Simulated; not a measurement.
# TiMo3: the cost of one run

Program: an electronic-structure code. Level of theory: DFT PBE, scalar-relativistic, plane waves, PAW. These are calculated values, not measurements.

## 1. The structure to begin with

Symmetry: Immm, No. 71, orthorhombic system. Conventional cell: a = 3.165 Å, b = 4.421 Å, c = 8.950 Å, α = 90.00°, β = 90.00°, γ = 90.00°. Ti (site symmetry mmm) has 12 Mo at 2.72 to 3.10 Å as nearest neighbours. Mo (site symmetry mm2) is surrounded by 6 Mo at 2.69 to 2.72 Å and 2 Ti at 2.79 Å. Mo (site symmetry mmm) has 4 Mo at 2.69 Å and 4 Ti at 2.72 Å as nearest neighbours.

Coordinates:

```
CELL_PARAMETERS angstrom
3.16521 0.00000 0.00000
0.00000 4.42104 0.00000
-1.58260 -2.21052 4.47508
ATOMIC_POSITIONS crystal
Ti 0.00000 0.50000 0.00000
Mo 0.75659 0.75659 0.51318
Mo 0.24341 0.24341 0.48682
Mo 0.50000 0.00000 0.00000
```

The structure comes from the Materials Project (structure only).

## 2. The base run

input.yaml

```yaml
crystal:
  lattice:
    - [3.16520997, 0.0, 0.0]
    - [0.0, 4.42103518, 0.0]
    - [-1.582604985, -2.21051759, 4.47507591]
  atoms:
    - { symbol: Ti, position: [0.0, 0.5, 0.0] }
    - { symbol: Mo, position: [0.75659088, 0.75659088, 0.51318176] }
    - { symbol: Mo, position: [0.24340912, 0.24340912, 0.48681824] }
    - { symbol: Mo, position: [0.5, 0.0, 0.0] }
basis:
  ecutwfc: 420
  fft_grid_basis: typed
kpoints:
  mp_grid: { grid: [12, 12, 12] }
hamiltonian:
  xc: pbe
  pseudopotentials: { kind: paw }
scf:
  occupations: { method: gaussian, width: 0.05 }
output:
  forces: true
  stress: true
  eigenvalues: true
  bader: true
  write_density: true
  volumetric_format: npy
  elf: true
```

Launch:

```
$ dft run input.yaml --threads 1 --pin off --max-ram 2560MiB --backend cpu --events-out ev --progress --plain --runs-dir out
```

**Question.** How long does this run take on 1 thread of Arm Neoverse N1, shared host, and how much memory does it need?

About 1.8 min, with a peak of 0.62 GiB.
